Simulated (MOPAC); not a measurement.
**CH6BF2P (SMILES FC[B@@H-](F)[P@H3+]) at PM3 (COSMO toluene)**

We compute a geometry optimisation of CH6BF2P. Input form: an ASE script.

Program for the calculation: MOPAC 23.2.5.

**1. The system as given**

CH6BF2P has 11 atoms, charge 0, and is taken as a singlet. SMILES: `FC[B@@H-](F)[P@H3+]`. The shape is that of a GFN2-xTB optimisation. This is one conformer, not always the lowest. The run starts from this shape.

Bond lengths: F1–C2 1.414 Å, C2–B3 1.640 Å, B3–F4 1.386 Å, B3–P5 2.026 Å, C2–H6 1.091 Å, C2–H7 1.092 Å, B3–H8 1.189 Å, P5–H9 1.384 Å, P5–H10 1.374 Å, P5–H11 1.375 Å. Some angles: F1–C2–B3 107.0°, C2–B3–F4 113.5°, C2–B3–P5 100.1°, F4–B3–P5 103.9°, F1–C2–H6 105.8°, F1–C2–H7 105.6°, B3–C2–H6 115.6°, B3–C2–H7 113.3°, C2–B3–H8 117.2°, F4–B3–H8 112.3°.

**2. A structure relaxation at PM3 (COSMO toluene)**

Contents of calc.py:

```python
from ase.calculators.mopac import MOPAC
from ase.optimize import BFGS
from ase import Atoms

atoms = Atoms(
    ['F', 'C', 'B', 'F', 'P', 'H', 'H', 'H', 'H', 'H', 'H'],
    positions=[
        [0.340090, 0.456050, 1.602880],
        [-0.818300, 0.831910, 0.884270],
        [-0.837460, -0.058390, -0.492390],
        [-0.932960, 0.706660, -1.643720],
        [1.074580, -0.728980, -0.508810],
        [-1.655090, 0.666310, 1.563730],
        [-0.717610, 1.904420, 0.703750],
        [-1.558340, -1.003810, -0.518760],
        [1.539460, -1.373370, -1.642400],
        [1.502010, -1.620600, 0.445930],
        [2.063620, 0.219820, -0.394480],
    ],
)
calc = MOPAC(label="job", method="PM3", task="1SCF GRADIENTS EPS=2.37 AUX(PRECISION=9) THREADS=1")
atoms.calc = calc
opt = BFGS(atoms, trajectory="opt.traj")
done = opt.run(fmax=0.05, steps=80)
print("converged:", done)
epot = atoms.get_potential_energy()
print("E =", round(epot, 6), "eV")
homo, lumo = calc.get_homo_lumo_levels()
print(f"HOMO {homo:.3f} eV, LUMO {lumo:.3f} eV, gap {lumo - homo:.3f} eV")
print("final positions (A):")
for atom in atoms:
    print(f"{atom.symbol:2s} {atom.x:11.6f} {atom.y:11.6f} {atom.z:11.6f}")
```

Launch:

```
$ export ASE_MOPAC_COMMAND="mopac PREFIX.mop > /dev/null 2>&1"
$ python calc.py
```

The log of the run:

```text
Step          Energy          fmax
BFGS:    0        -6.461378        2.233040
BFGS:    1        -6.612347        1.519205
BFGS:    2        -6.771548        1.478945
BFGS:    3        -7.001406        1.141632
BFGS:    4        -7.048111        0.665276
BFGS:    5        -7.090880        0.566306
BFGS:    6        -7.165257        0.638841
BFGS:    7        -7.183011        0.578006
BFGS:    8        -7.209066        0.281106
BFGS:    9        -7.218171        0.285115
BFGS:   10        -7.230908        0.246729
BFGS:   11        -7.235038        0.177555
BFGS:   12        -7.238577        0.176373
BFGS:   13        -7.240530        0.167808
BFGS:   14        -7.244589        0.245077
BFGS:   15        -7.250527        0.322661
BFGS:   16        -7.262460        0.331517
BFGS:   17        -7.278474        0.361554
BFGS:   18        -7.288380        0.236211
BFGS:   19        -7.292959        0.196207
BFGS:   20        -7.296534        0.178050
BFGS:   21        -7.298847        0.188793
BFGS:   22        -7.302682        0.161145
BFGS:   23        -7.304765        0.103025
BFGS:   24        -7.305920        0.093705
BFGS:   25        -7.306908        0.072413
BFGS:   26        -7.307684        0.104808
BFGS:   27        -7.308351        0.089895
BFGS:   28        -7.310013        0.116812
BFGS:   29        -7.309322        0.089282
BFGS:   30        -7.309591        0.060593
BFGS:   31        -7.309831        0.065944
BFGS:   32        -7.310266        0.073376
BFGS:   33        -7.310219        0.077979
BFGS:   34        -7.310632        0.053515
BFGS:   35        -7.310781        0.052046
BFGS:   36        -7.311147        0.049039
converged: True
E = -7.311147 eV
HOMO -9.808 eV, LUMO 2.382 eV, gap 12.190 eV
final positions (A):
F     0.006801    0.728213    2.034750
C    -0.804929    0.861336    0.943548
B    -0.515124   -0.092280   -0.388580
F    -0.800270    0.675068   -1.536765
P     1.131122   -0.781986   -0.619726
H    -1.817247    0.660123    1.323762
H    -0.774520    1.932805    0.689842
H    -1.229466   -1.012200   -0.329874
H     1.261069   -1.333732   -1.719187
H     1.465142   -1.653119    0.192854
H     2.077422    0.015792   -0.590623
```

The calculator wrote job.mop:

```
PM3 1SCF GRADIENTS EPS=2.37 AUX(PRECISION=9) THREADS=1 DISP RELSCF=0.0001 
Title: ASE calculation

 F  0.006801333497893008 1 0.7282125268632129 1 2.034750257648691 1
 C  -0.8049292064670002 1 0.8613356105676235 1 0.9435476488522784 1
 B  -0.5151240187015765 1 -0.09227969838545105 1 -0.38858031025793416 1
 F  -0.8002697476132906 1 0.6750680640606025 1 -1.5367647760980452 1
 P  1.1311223421339374 1 -0.7819857749577965 1 -0.6197259587369723 1
 H  -1.8172469923082997 1 0.6601231871145435 1 1.3237622872135888 1
 H  -0.7745199188488262 1 1.9328047415982441 1 0.6898416532000927 1
 H  -1.2294662821879032 1 -1.012199767071064 1 -0.32987409042064997 1
 H  1.2610685323482114 1 -1.3337317370858286 1 -1.7191874739727955 1
 H  1.4651420322966635 1 -1.6531193313888513 1 0.19285359379762235 1
 H  2.0774219160332543 1 0.01579220040725334 1 -0.5906228896021077 1
```

Run time: 1.9 s. Hardware: 1 thread of Intel Xeon Platinum 8275CL at 3.00GHz (Skylake/Cascade Lake), shared host.

Steps, from the record of the run:

```csv
step,energy from the first frame kept (eV),largest force (eV/Å)
0,0.0000,2.2330
2,-0.3102,1.4789
4,-0.5867,0.6653
6,-0.7039,0.6388
8,-0.7477,0.2811
10,-0.7695,0.2467
12,-0.7772,0.1764
14,-0.7832,0.2451
16,-0.8011,0.3315
18,-0.8270,0.2362
20,-0.8352,0.1781
22,-0.8413,0.1611
24,-0.8445,0.0937
26,-0.8463,0.1048
28,-0.8486,0.1168
30,-0.8482,0.0606
32,-0.8489,0.0734
34,-0.8493,0.0535
36,-0.8498,0.0490
```

After the run. Bond lengths: F1–C2 1.367 Å, C2–B3 1.664 Å, B3–F4 1.410 Å, B3–P5 1.800 Å, C2–H6 1.100 Å, C2–H7 1.102 Å, B3–H8 1.166 Å, P5–H9 1.237 Å, P5–H10 1.237 Å, P5–H11 1.238 Å. Some angles: F1–C2–B3 118.7°, C2–B3–F4 107.7°, C2–B3–P5 118.8°, F4–B3–P5 106.8°, F1–C2–H6 104.6°, F1–C2–H7 105.2°, B3–C2–H6 109.4°, B3–C2–H7 111.6°, C2–B3–H8 107.8°, F4–B3–H8 110.3°.

**3. Summary of results**

Level: PM3 (COSMO toluene).

| quantity | value |
| --- | --- |
| total energy at the end | -48.20643 Eh |
| dipole moment | 6.48 D |
| HOMO energy | -9.81 eV |
| LUMO energy | 2.38 eV |
| HOMO–LUMO gap | 12.19 eV |
| heat of formation | -168.6 kcal/mol |

In words: At the final geometry: Bond lengths: F1–C2 1.367 Å, C2–B3 1.664 Å, B3–F4 1.410 Å, B3–P5 1.800 Å, C2–H6 1.100 Å, C2–H7 1.102 Å, B3–H8 1.166 Å, P5–H9 1.237 Å, P5–H10 1.237 Å, P5–H11 1.238 Å. Some angles: F1–C2–B3 118.7°, C2–B3–F4 107.7°, C2–B3–P5 118.8°, F4–B3–P5 106.8°, F1–C2–H6 104.6°, F1–C2–H7 105.2°, B3–C2–H6 109.4°, B3–C2–H7 111.6°, C2–B3–H8 107.8°, F4–B3–H8 110.3°. The optimisation took 36 steps and changed the energy by -0.850 eV.
